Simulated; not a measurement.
# NiBi3: the cost of one run

Program: an electronic-structure code. Level of theory: DFT PBE, scalar-relativistic, plane waves, PAW. These are calculated values, not measurements.

1 further run of the same task is left out (it didn't finish).

## Step 1: The structure to begin with

Symmetry: Fm-3m, No. 225, cubic system. Conventional cell: a = 7.742 Å, b = 7.742 Å, c = 7.742 Å, α = 90.00°, β = 90.00°, γ = 90.00°. Around Ni (site symmetry m-3m) lie 8 Bi at 3.35 Å. Bi (site symmetry m-3m) has 8 Bi at 3.35 Å as nearest neighbours. Bi (site symmetry -43m) is surrounded by 4 Ni at 3.35 Å and 4 Bi at 3.35 Å.

Structure file:

```cif
data_structure
_symmetry_space_group_name_H-M 'P 1'
_symmetry_Int_Tables_number 1
_cell_length_a 5.4744
_cell_length_b 5.4744
_cell_length_c 5.4744
_cell_angle_alpha 60.000
_cell_angle_beta 60.000
_cell_angle_gamma 60.000
_cell_volume 116.01
loop_
_atom_site_label
_atom_site_type_symbol
_atom_site_fract_x
_atom_site_fract_y
_atom_site_fract_z
_atom_site_occupancy
Ni1 Ni 0.00000 0.00000 0.00000 1
Bi1 Bi 0.50000 0.50000 0.50000 1
Bi2 Bi 0.25000 0.25000 0.25000 1
Bi3 Bi 0.75000 0.75000 0.75000 1
```

This is candidate A: BiF3 (D0_3) type (Fm-3m, No. 225).

(A quick probe on a coarse mesh, which set the mesh and smearing, is not shown.)

## Step 3: A loose first relaxation (candidate A)

Contents of input.yaml:

```yaml
crystal:
  lattice:
    - [0.0, 3.8710014281, 3.8710014281]
    - [3.8710014281, 0.0, 3.8710014281]
    - [3.8710014281, 3.8710014281, 0.0]
  atoms:
    - { symbol: Ni, position: [0.0, 0.0, 0.0] }
    - { symbol: Bi, position: [0.5, 0.5, 0.5] }
    - { symbol: Bi, position: [0.25, 0.25, 0.25] }
    - { symbol: Bi, position: [0.75, 0.75, 0.75] }
basis:
  ecutwfc: 420
kpoints:
  mp_grid: { grid: [4, 4, 4] }
hamiltonian:
  xc: pbe
scf:
  occupations: { method: gaussian, width: 0.1 }
  lower_state_search: "off"
output:
  forces: true
  stress: true
  eigenvalues: true
relax:
  adjacent_minimum: "off"
  f_tol: 0.04
  max_steps: 70
  cell: { stress_tol: 0.4 }
```

Run with:

```
dft run input.yaml --threads 1 --pin off --max-ram 2560MiB --backend cpu --events-out ev --progress --plain --runs-dir out
```

What time and memory should one allow on 1 thread of INTEL XEON PLATINUM 8581C at 2.10GHz (Emerald Rapids), shared host?

About 6.1 s, with a peak of 0.46 GiB.
